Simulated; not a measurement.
# Mg7Ti9N16: relaxing cell and atoms

The task, for Mg7Ti9N16: 3 runs in a chain (relaxing cell and atoms).

Computed with an electronic-structure code (DFT PBE, scalar-relativistic, plane waves, PAW, unless a step's input says otherwise).

## (1) The starting structure

The structure is monoclinic, space group Pm (No. 6). Conventional cell: a = 8.480 Å, b = 4.240 Å, c = 8.480 Å, α = 90.00°, β = 90.00°, γ = 90.00°. Around Mg (site symmetry m) lie 6 N at 2.12 Å. Ti (site symmetry m) is surrounded by 6 N at 2.12 Å. Only part of the 32 independent sites is listed.

As a file:

```
Mg Ti N
1.0
     8.48000    0.00000    0.00000
     0.00000    8.48000    0.00000
     0.00000    0.00000    4.24000
Mg Ti N
7 9 16
Direct
  0.00000 0.00000 0.00000
  0.00000 0.25000 0.50000
  0.25000 0.00000 0.50000
  0.25000 0.25000 0.00000
  0.25000 0.50000 0.50000
  0.50000 0.50000 0.00000
  0.75000 0.75000 0.00000
  0.00000 0.50000 0.00000
  0.00000 0.75000 0.50000
  0.25000 0.75000 0.00000
  0.50000 0.00000 0.00000
  0.50000 0.25000 0.50000
  0.75000 0.00000 0.50000
  0.75000 0.25000 0.00000
  0.50000 0.75000 0.50000
  0.75000 0.50000 0.50000
  0.25000 0.00000 0.00000
  0.25000 0.25000 0.50000
  0.50000 0.00000 0.50000
  0.50000 0.25000 0.00000
  0.25000 0.50000 0.00000
  0.25000 0.75000 0.50000
  0.50000 0.50000 0.50000
  0.50000 0.75000 0.00000
  0.75000 0.00000 0.00000
  0.75000 0.25000 0.50000
  0.00000 0.00000 0.50000
  0.00000 0.25000 0.00000
  0.75000 0.50000 0.00000
  0.75000 0.75000 0.50000
  0.00000 0.50000 0.50000
  0.00000 0.75000 0.00000
```

## (2) Relaxing cell and atoms: Mg7Ti9N16, no spin

Input file input.yaml:

```yaml
crystal:
  lattice:
    - [8.48, 0.0, 0.0]
    - [0.0, 8.48, 0.0]
    - [0.0, 0.0, 4.24]
  atoms:
    - { symbol: Mg, position: [0.0, 0.0, 0.0] }
    - { symbol: Mg, position: [0.0, 0.25, 0.5] }
    - { symbol: Mg, position: [0.25, 0.0, 0.5] }
    - { symbol: Mg, position: [0.25, 0.25, 0.0] }
    - { symbol: Ti, position: [0.0, 0.5, 0.0] }
    - { symbol: Ti, position: [0.0, 0.75, 0.5] }
    - { symbol: Mg, position: [0.25, 0.5, 0.5] }
    - { symbol: Ti, position: [0.25, 0.75, 0.0] }
    - { symbol: Ti, position: [0.5, 0.0, 0.0] }
    - { symbol: Ti, position: [0.5, 0.25, 0.5] }
    - { symbol: Ti, position: [0.75, 0.0, 0.5] }
    - { symbol: Ti, position: [0.75, 0.25, 0.0] }
    - { symbol: Mg, position: [0.5, 0.5, 0.0] }
    - { symbol: Ti, position: [0.5, 0.75, 0.5] }
    - { symbol: Ti, position: [0.75, 0.5, 0.5] }
    - { symbol: Mg, position: [0.75, 0.75, 0.0] }
    - { symbol: "N", position: [0.25, 0.0, 0.0] }
    - { symbol: "N", position: [0.25, 0.25, 0.5] }
    - { symbol: "N", position: [0.5, 0.0, 0.5] }
    - { symbol: "N", position: [0.5, 0.25, 0.0] }
    - { symbol: "N", position: [0.25, 0.5, 0.0] }
    - { symbol: "N", position: [0.25, 0.75, 0.5] }
    - { symbol: "N", position: [0.5, 0.5, 0.5] }
    - { symbol: "N", position: [0.5, 0.75, 0.0] }
    - { symbol: "N", position: [0.75, 0.0, 0.0] }
    - { symbol: "N", position: [0.75, 0.25, 0.5] }
    - { symbol: "N", position: [0.0, 0.0, 0.5] }
    - { symbol: "N", position: [0.0, 0.25, 0.0] }
    - { symbol: "N", position: [0.75, 0.5, 0.0] }
    - { symbol: "N", position: [0.75, 0.75, 0.5] }
    - { symbol: "N", position: [0.0, 0.5, 0.5] }
    - { symbol: "N", position: [0.0, 0.75, 0.0] }
scf:
  occupations: { method: methfessel_paxton, width: 0.1 }
output:
  forces: true
  stress: true
  eigenvalues: true
  write_density: true
  write_potential: true
  elf: true
  volumetric_format: npy
kpoints:
  mp_grid: { grid: [4, 4, 8] }
hamiltonian:
  xc: pbe
relax:
  f_tol: 0.01
  adjacent_minimum: "off"
  cell: { stress_tol: 0.05, fix: [shape] }
```

The run is started by

```console
> dft run input.yaml --threads 4 --pin off --max-ram 14336MiB --backend cpu --events-out ev --progress --plain --runs-dir out
```

What it wrote:

```text
Warning: RAYON_NUM_THREADS=4 ignored (pool sized by the plan → 4); use --threads N
Engine: dft, x86_64-unknown-linux-gnu
Pseudopotentials: kind: paw
Pseudopotential: Mg, paw, valence charge 10, recommended cutoff 420 eV (normal), Mg.paw
Pseudopotential: Ti, paw, valence charge 12, recommended cutoff 420 eV (normal), Ti.paw
Pseudopotential: N, paw, valence charge 5, recommended cutoff 420 eV (normal), N.paw
Functional definition: PBE
  parameter kappa = 0.804
  parameter beta = 0.06672455060314922
  exchange = pbe_x(kappa = kappa, mu = beta*pi^2/3)
  correlation = pbe_c(beta = beta)
Crystal: 32 atoms, lattice volume = 304.900 Å³
Basis set: ecut = 420 eV, 5919 PW (Γ), exchange–correlation on 120×120×60 points (8 copies of the dense FFT grid, shifted against one another)
Bands: 161, of which v1, the nominal top of the filled ones, is band 129 counted from 1 (128 counted from 0)
Symmetry: 2 space group operations
Space group: Pm (ITA 6), of the structure as read, at distance tolerance 6.7e-5 Å
k-points: 50 of 128 (time reversal used)
Non-local potential: Mg, projectors of the file, l = 0: 3, l = 1: 2, l = 2: 1
Non-local potential: Ti, projectors of the file, l = 0: 3, l = 1: 2, l = 2: 3, l = 3: 1
Non-local potential: N, projectors of the file, l = 0: 2, l = 1: 2, l = 2: 1
PAW form: soft (Blöchl's): semilocal exchange-correlation on the pseudo side does not see the compensation charge
PAW one-centre angular grid: Mg, 110 points (default); XC on 64 Gauss nodes
PAW one-centre angular grid: Ti, 590 points (default); XC on 64 Gauss nodes
PAW one-centre angular grid: N, 110 points (default); XC on 64 Gauss nodes
Initial density: superposition of atomic densities (neutral atoms: chi_scale 0, normalization atom), corrected by the library's trained network
Initial wavefunctions: pseudopotential atomic-orbital guess
Functional: x = pbe(κ = 0.804, μ = 0.2195149727645171), c = pbe(β = 0.06672455060314922)
SCF iter   1: F=—  HF=-42148.764224 eV  |F-HF|=—  |Δ(HF+E_count)|=         —  Δρ=8.38e-3  dr2=6.63e-1  ethr=1.77e-3  ⟨swp⟩=5.3  Hψ=29537  notcnv=0  defer=7
preconditioner: auto → Kerker (q_TF=auto, 2.653 Å⁻¹)  [metal: Δε(μ)=0.002 eV  Ē_g=8.318 eV  σ=0.100 eV  W_gap=0.02  n_scr=86 (ndim 8)  ℏωp=24.2 eV  f_vac=0.000  D(μ)=4.70/eV (n_scr^D=30)]
SCF iter   2: F=—  HF=-42148.713891 eV  |F-HF|=—  |Δ(HF+E_count)|=   5.03e-2  S|Δr|=    0.00e0  Δρ=4.44e-3  dr2=2.69e-1  ethr=2.57e-4  ⟨swp⟩=1.0  Hψ=9300  notcnv=0  defer=9
SCF iter   3: F=—  HF=-42148.684029 eV  |F-HF|=—  |Δ(HF+E_count)|=   2.99e-2  S|Δr|=    0.00e0  Δρ=1.11e-3  dr2=1.71e-2  ethr=1.04e-4  ⟨swp⟩=2.0  Hψ=8141  notcnv=0  defer=9
SCF iter   4: F=—  HF=-42148.680851 eV  |F-HF|=—  |Δ(HF+E_count)|=   3.18e-3  S|Δr|=    0.00e0  Δρ=4.37e-4  dr2=3.09e-3  ethr=6.62e-6  ⟨swp⟩=2.0  Hψ=9340  notcnv=0  defer=9
SCF iter   5: F=—  HF=-42148.680376 eV  |F-HF|=—  |Δ(HF+E_count)|=   4.75e-4  S|Δr|=    0.00e0  Δρ=1.50e-4  dr2=2.26e-4  ethr=1.20e-6  ⟨swp⟩=2.0  Hψ=13290  notcnv=0  defer=9
SCF iter   6: F=—  HF=-42148.680326 eV  |F-HF|=—  |Δ(HF+E_count)|=   4.96e-5  S|Δr|=    0.00e0  Δρ=5.15e-5  dr2=3.37e-5  ethr=8.77e-8  ⟨swp⟩=2.0  Hψ=13292  notcnv=0  defer=9
SCF iter   7: F=—  HF=-42148.676218 eV  |F-HF|=—  |Δ(HF+E_count)|=   4.11e-3  S|Δr|=    0.00e0  Δρ=2.50e-5  dr2=7.82e-6  ethr=1.31e-8  ⟨swp⟩=2.0  Hψ=14509  notcnv=0  defer=87
SCF iter   8: F=—  HF=-42148.676217 eV  |F-HF|=—  |Δ(HF+E_count)|=   1.05e-6  S|Δr|=    0.00e0  Δρ=1.11e-5  dr2=1.01e-6  ethr=3.03e-9  ⟨swp⟩=2.0  Hψ=9290  notcnv=0  defer=87
SCF iter   9: F=—  HF=-42148.676216 eV  |F-HF|=—  |Δ(HF+E_count)|=   1.77e-7  S|Δr|=    0.00e0  Δρ=4.43e-6  dr2=1.31e-7  ethr=3.91e-10  ⟨swp⟩=2.0  Hψ=12481  notcnv=0  defer=87
SCF iter  10: F=-42148.676216 eV  HF=-42148.676216 eV  |F-HF|=9.45e-9  |Δ(HF+E_count)|=   8.35e-9  S|Δr|=    0.00e0  Δρ=1.12e-6  dr2=1.17e-8  ethr=3.88e-11  ⟨swp⟩=11.5  Hψ=53283  notcnv=0
SCF 1 converged in 10 iterations: F = -42148.676216 eV  dr2 = 1.17e-8
relax step   1: F+E_penalty+E_count = -42148.67621639 eV  Δ(F+E_penalty+E_count) = +0.000e0 eV  max|allowed force component| = 3.184e0 eV/Å  Δτ_max = 0.0000 Å  P = +4.724 GPa  Ω = 304.900 Å³  fix = [alpha, beta, gamma, b/a, c/a]  reactions: b/a +0.136, c/a +1.653 GPa; gamma +0.551 GPa/rad  (10 SCF iters, dr2 threshold 1.00e-7 eV, accepted)
[... from here on, the SCF cycles and remarks between the steps are left out, and one step in 2 is shown ...]
relax step   2: F+E_penalty+E_count = -42150.46853866 eV  Δ(F+E_penalty+E_count) = -1.792e0 eV  max|allowed force component| = 1.367e0 eV/Å  Δτ_max = 0.0806 Å  P = +2.460 GPa  Ω = 309.119 Å³  energy of the carried Pulay correction = -1.237e-2 eV  fix = [alpha, beta, gamma, b/a, c/a]  reactions: b/a +0.583, c/a -0.228 GPa; gamma +1.290 GPa/rad  (8 SCF iters, dr2 threshold 3.20e-6 eV, accepted)
relax step   4: F+E_penalty+E_count = -42150.75960973 eV  Δ(F+E_penalty+E_count) = -2.602e-2 eV  max|allowed force component| = 1.032e-1 eV/Å  Δτ_max = 0.0255 Å  P = -0.378 GPa  Ω = 314.653 Å³  energy of the carried Pulay correction = -2.835e-2 eV  fix = [alpha, beta, gamma, b/a, c/a]  reactions: b/a +0.522, c/a -1.485 GPa; gamma +1.463 GPa/rad  (6 SCF iters, dr2 threshold 3.20e-6 eV, accepted)
relax step   6: F+E_penalty+E_count = -42150.76268451 eV  Δ(F+E_penalty+E_count) = +1.275e-3 eV  max|allowed force component| = 8.668e-2 eV/Å  Δτ_max = 0.0186 Å  P = -0.038 GPa  Ω = 314.300 Å³  energy of the carried Pulay correction = -2.734e-2 eV  fix = [alpha, beta, gamma, b/a, c/a]  (7 SCF iters, dr2 threshold 2.84e-7 eV, rejected (line search))
relax step   8: F+E_penalty+E_count = -42150.76589933 eV  Δ(F+E_penalty+E_count) = -1.919e-4 eV  max|allowed force component| = 9.966e-3 eV/Å  Δτ_max = 0.0064 Å  P = -0.003 GPa  Ω = 314.310 Å³  energy of the carried Pulay correction = -2.737e-2 eV  fix = [alpha, beta, gamma, b/a, c/a]  reactions: b/a +0.614, c/a -1.567 GPa; gamma +1.442 GPa/rad  (7 SCF iters, dr2 threshold 4.47e-8 eV, accepted)
relax step  10: F+E_penalty+E_count = -42150.79694271 eV  Δ(F+E_penalty+E_count) = +5.950e-4 eV  max|allowed force component| = 4.454e-3 eV/Å  Δτ_max = 0.0013 Å  P = -0.011 GPa  Ω = 314.562 Å³  energy of the carried Pulay correction = -7.325e-4 eV  fix = [alpha, beta, gamma, b/a, c/a]  reactions: b/a +0.612, c/a -1.576 GPa; gamma +1.447 GPa/rad  (6 SCF iters, dr2 threshold 5.86e-8 eV, accepted)
relax step  11: F+E_penalty+E_count = -42150.79705366 eV  Δ(F+E_penalty+E_count) = -1.109e-4 eV  max|allowed force component| = 4.442e-3 eV/Å  Δτ_max = 0.0000 Å  P = -0.010 GPa  Ω = 314.562 Å³  fix = [alpha, beta, gamma, b/a, c/a]  reactions: b/a +0.612, c/a -1.576 GPa; gamma +1.447 GPa/rad  stress off target by 9.73e-3 GPa on what of the cell is left free  SCF on the basis re-selected at this cell (its energy is not comparable with the rows above)  (6 SCF iters)
[... 1 line left out ...]
SCF converged after 6 iterations
Stability not checked: this state was not tested for a lower state beside it, because cold or Methfessel-Paxton smearing, or corrected tetrahedra, fill the levels in a way that the test cannot read (fill_not_monotonic; see scf.lower_state_search)
Free energy (F): -42150.797054 eV
Harris-Foulkes:  -42150.797054 eV  (|F-HF|=1.53e-10)
Internal energy: -42150.798448 eV  (E = F + TS)
E sigma→0 (E₀):  -42150.797402 eV
Entropy (-TS):   0.001395 eV (0.044 meV/atom)
Fermi energy:    13.412009 eV
--- Per-component energies (eV) ---
  E_band       = -3032.180674
  E_kinetic    = 5104.011070
  E_local      = -18121.559768  (includes V_loc(G=0)·N_el)
  E_nonlocal   = 1429.213661
  E_hartree    = 6589.062412
  E_xc         = -2072.326181
  E_vxc        = -2623.165055  (∫ρ·V_xc dr)
  E_paw        = -13486.877878  (= ΣΔE_a)
  E_vpaw       = -1998.807895  (= ΣTr[D̂ρ^β])
  E_aug_tail   = 0.002397  (compensation charges beyond the density's cutoff)
  E_ewald      = -21592.324161
  E_smearing   = 0.001395  (= −TS)
  E_closure    = -0.000000  (closes the sum)
  Σ components = -42150.797054   (vs F -42150.797054, Δ=0.00e0)
--- Forces (eV/Å), atoms counted from 1 ---
  atom   1  Mg     0.00003628     0.00200793     0.00000000
  atom   2  Mg     0.00007519    -0.00212870     0.00000000
  atom   3  Mg     0.00050530     0.00210250     0.00000000
  atom   4  Mg     0.00187824    -0.00180409     0.00000000
  atom   5  Ti    -0.00328316    -0.00075587     0.00000000
  atom   6  Ti    -0.00046199    -0.00166392     0.00000000
  atom   7  Mg    -0.00123025    -0.00161380     0.00000000
  atom   8  Ti     0.00308983     0.00305503     0.00000000
  atom   9  Ti    -0.00082691    -0.00153295     0.00000000
  atom  10  Ti     0.00080525    -0.00184751     0.00000000
  atom  11  Ti    -0.00011277    -0.00045065     0.00000000
  atom  12  Ti     0.00073728     0.00225346     0.00000000
  atom  13  Mg     0.00043229     0.00161377     0.00000000
  atom  14  Ti     0.00242952    -0.00095077     0.00000000
  atom  15  Ti    -0.00169090     0.00024918     0.00000000
  atom  16  Mg    -0.00093513     0.00082845     0.00000000
  atom  17  N     -0.00329060     0.00276037     0.00000000
  atom  18  N      0.00025401    -0.00087962     0.00000000
  atom  19  N     -0.00281822    -0.00254908     0.00000000
  atom  20  N     -0.00272096     0.00175984     0.00000000
  atom  21  N      0.00341303    -0.00181560     0.00000000
  atom  22  N      0.00124112     0.00110499     0.00000000
  atom  23  N     -0.00013012     0.00021528     0.00000000
  atom  24  N      0.00310568    -0.00106023     0.00000000
  atom  25  N     -0.00004075    -0.00064132     0.00000000
  atom  26  N      0.00444025    -0.00083034     0.00000000
  atom  27  N     -0.00142743     0.00316531     0.00000000
  atom  28  N      0.00096192    -0.00290989     0.00000000
  atom  29  N     -0.00289271     0.00348511     0.00000000
  atom  30  N      0.00003068    -0.00005316     0.00000000
  atom  31  N     -0.00010836    -0.00289054     0.00000000
  atom  32  N     -0.00152699     0.00177668     0.00000000
  max |Σ_I F_I| component: 6.14e-5 eV/Å
--- Stress (GPa, compression-positive) ---
        0.954704      -1.446815       0.000000
       -1.446815       0.602318       0.000000
        0.000000       0.000000      -1.586207
  P = ⅓ Tr σ = -0.0097 GPa (-0.097 kbar)
--- Band table (eV; the first three rows and the last of 50) ---
[... 4 lines left out ...]
--- Relaxed structure (9 steps of the walk, 8 accepted, 2 SCFs on fresh bases) ---
  F+E_penalty+E_count = -42150.79705366 eV   max|allowed force component| = 4.442e-3 eV/Å   (the final SCF, on the basis selected at the relaxed cell)
  cell:  # Å, volume = 314.5624 Å³
    - [8.568647532171653, 1.668053628285473e-111, 0.0]
    - [1.668053628285473e-111, 8.568647532171653, 0.0]
    - [0.0, 0.0, 4.284323766085826]
  atoms:
    - { symbol: Mg, position: [0.0034258130521475677, 0.0019634572269219266, 0.0] }
    - { symbol: Mg, position: [0.008256623782406092, 0.2488484715486879, 0.5] }
    - { symbol: Mg, position: [0.24605796582442796, 0.0017308215513212079, 0.5] }
    - { symbol: Mg, position: [0.24798630630297247, 0.2507014471638579, 0.0] }
    - { symbol: Ti, position: [0.0068671153420412955, 0.4981704721755455, 0.0] }
    - { symbol: Ti, position: [0.0012149661417287943, 0.7527542178276808, 0.5] }
    - { symbol: Mg, position: [0.2514170931470421, 0.4983181634810473, 0.5] }
    - { symbol: Ti, position: [0.24970799500390325, 0.7496322242660975, 0.0] }
    - { symbol: Ti, position: [0.49218550732326755, 0.0008941732851436096, 0.0] }
    - { symbol: Ti, position: [0.4861417161692785, 0.24757489170499158, 0.5] }
    - { symbol: Ti, position: [0.757085017691149, 0.0018938583926252136, 0.5] }
    - { symbol: Ti, position: [0.7573242220731625, 0.2498974474575451, 0.0] }
    - { symbol: Mg, position: [0.49617252375578635, 0.4989204638254738, 0.0] }
    - { symbol: Ti, position: [0.4992162283591532, 0.7480588488439388, 0.5] }
    - { symbol: Ti, position: [0.7470386840767342, 0.4965109353510151, 0.5] }
    - { symbol: Mg, position: [0.7495994973059874, 0.7500032059024179, 0.0] }
    - { symbol: N, position: [0.2608648553156954, -0.009862795036557955, 0.0] }
    - { symbol: N, position: [0.2649586421560428, 0.2504519970048828, 0.5] }
    - { symbol: N, position: [0.5065327707348157, -7.028029618370332e-5, 0.5] }
    - { symbol: N, position: [0.5074194140685299, 0.24357993525530855, 0.0] }
    - { symbol: N, position: [0.23780140144474218, 0.510037154961354, 0.0] }
    - { symbol: N, position: [0.24989337259559274, 0.7501408864301933, 0.5] }
    - { symbol: N, position: [0.5100964112808236, 0.5039672107903139, 0.5] }
    - { symbol: N, position: [0.494897699397482, 0.7551939974621377, 0.0] }
    - { symbol: N, position: [0.7432248046141832, 0.005832594129185395, 0.0] }
    - { symbol: N, position: [0.7472418765124293, 0.2501007499088901, 0.5] }
    - { symbol: N, position: [-0.011660513504231713, -0.010874122002562195, 0.5] }
    - { symbol: N, position: [-0.0089286276995602, 0.25903638262345463, 0.0] }
    - { symbol: N, position: [0.7553550745349707, 0.494278223820081, 0.0] }
    - { symbol: N, position: [0.7476467409942339, 0.750687757855851, 0.5] }
    - { symbol: N, position: [-0.009096147517526054, 0.5085521178969479, 0.5] }
    - { symbol: N, position: [0.004054949720585939, 0.7430750891923907, 0.0] }
```

Run time: 18 min. Hardware: 4 threads of Intel Xeon Platinum 8259CL at 2.50GHz (Skylake/Cascade Lake), shared host; peak memory 2.6 GiB.

Relaxation path:

| step | energy from step 1 (eV/cell) | largest force component (eV/Å) | pressure (GPa) | volume (Å³) |
| --- | --- | --- | --- | --- |
| 1 | 0.0000 | 3.1842 | 4.72 | 304.90 |
| 2 | -1.7923 | 1.3668 | 2.46 | 309.12 |
| 3 | -2.0574 | 0.6154 | 0.56 | 313.78 |
| 4 | -2.0834 | 0.1032 | -0.38 | 314.65 |
| 5 | -2.0877 | 0.0674 | 0.07 | 314.12 |
| 6 | -2.0865 | 0.0867 | -0.04 | 314.30 |
| 7 | -2.0895 | 0.0267 | 0.04 | 314.23 |
| 8 | -2.0897 | 0.0100 | 0.00 | 314.31 |
| 9 | -2.1213 | 0.0099 | 0.15 | 314.31 |
| 10 | -2.1207 | 0.0045 | -0.01 | 314.56 |
| 11 | -2.1208 | 0.0044 | -0.01 | 314.56 |

Step 1 is the start. Steps 9, 11 each repeat the geometry before them on a plane-wave basis chosen anew, so the energy can jump there without any move. Step 6 was tried and not accepted.

|  | before | after | change |
| --- | --- | --- | --- |
| a (Å) | 8.480 | 8.569 | +1.0 % |
| b (Å) | 8.480 | 8.569 | +1.0 % |
| c (Å) | 4.240 | 4.284 | +1.0 % |
| volume (Å³/atom) | 9.53 | 9.83 | +3.2 % |
| shortest distance (Å) | 2.120 | 1.895 | -10.6 % |
| space group (0.01 Å) | Pm | Pm | same |

The run keeps the 2 symmetry operations of the start, so it could not have lowered the symmetry.

Density in a lattice plane of the grid's cell (edges 8.57 and 8.57 Å, at 0.000 of the third edge), which holds Mg and Ti and N.

Values in e/Å³, 12 rows by 12 columns:
```
 0.77  0.15  0.40  1.56  0.68  0.45  2.00  0.28  0.41  0.93  0.30  0.12
 0.90  0.38  0.34  2.02  0.37  0.52  1.33  0.39  0.14  0.78  0.13  0.31
 3.55  1.32  2.05  9.94  2.09  1.31  3.60  0.91  0.77 28.35  0.76  0.98
 1.47  0.54  0.39  2.18  0.36  0.40  0.93  0.31  0.13  0.74  0.14  0.43
 1.85  0.42  0.68  1.51  0.39  0.14  0.51  0.12  0.31  0.89  0.38  0.28
 9.96  2.84  1.66  3.58  0.76  0.76 27.05  0.41  0.93  3.60  1.31  1.57
 2.20  0.45  0.43  0.77  0.26  0.13  0.60  0.13  0.40  1.34  0.52  0.33
 1.56  0.42  0.16  0.78  0.13  0.30  0.90  0.40  0.29  2.08  0.45  0.64
 3.55  0.86  0.90 28.26  0.63  0.85  3.60  1.40  1.51  9.90  2.79  1.58
 0.84  0.28  0.13  0.73  0.14  0.40  1.37  0.54  0.31  2.00  0.43  0.42
 1.06  0.15  0.27  0.81  0.43  0.45  2.16  0.31  0.54  1.39  0.40  0.15
31.17  1.19  0.80  3.54  1.69  2.91  9.95  1.38  1.44  3.55  0.90  0.69
```
Columns run along the first of these edges and rows up along the second, over one cell in 12 and 12 even steps from the bottom left corner. Atoms in the plane (fractional): Mg at (0.00, 0.00), Mg at (0.25, 0.25), Ti at (0.01, 0.50), Ti at (0.25, 0.75), Ti at (0.49, 0.00), Ti at (0.76, 0.25), Mg at (0.50, 0.50), Mg at (0.75, 0.75), N at (0.26, 0.99), N at (0.51, 0.24), N at (0.24, 0.51), N at (0.49, 0.76), N at (0.74, 0.01), N at (0.99, 0.26), N at (0.76, 0.49), N at (0.00, 0.74).

ELF in the same plane.

Ten even steps from '0' (0.01) to '9' (0.84):
```
440399679347662399999303
000257886212320158885100
885112321257775200100158
898337673398799303440399
059355055395179324241497
689337673299899304440499
885212320158985100000258
321278875200000158885111
673497699304430399899327
036494289324241497159456
674399998214430499689327
321268874100000257875212
875200000158985101320268
699404440399999327674398
189324241397159456036495
899304430399689326674399
875200101257776212321268
100157886112321267875210
441399999347672398699404
242398149363065495089414
```
Columns run along the first of these edges and rows up along the second, over one cell in 24 and 20 even steps from the bottom left corner. Atoms in the plane (fractional): Mg at (0.00, 0.00), Mg at (0.25, 0.25), Ti at (0.01, 0.50), Ti at (0.25, 0.75), Ti at (0.49, 0.00), Ti at (0.76, 0.25), Mg at (0.50, 0.50), Mg at (0.75, 0.75), N at (0.26, 0.99), N at (0.51, 0.24), N at (0.24, 0.51), N at (0.49, 0.76), N at (0.74, 0.01), N at (0.99, 0.26), N at (0.76, 0.49), N at (0.00, 0.74).

Both are smooth fields of the valence electrons: close to the nuclei they are not physical.

Maxima of ELF outside the ion cores: 0.85 beside N, off the lines to its neighbours, 0.7 Å from N; 0.84 in the shell around N, 0.7 Å from N; 0.84 on the N–Mg line, 0.7 Å from N.

(Part 1 of 3 ends here.)
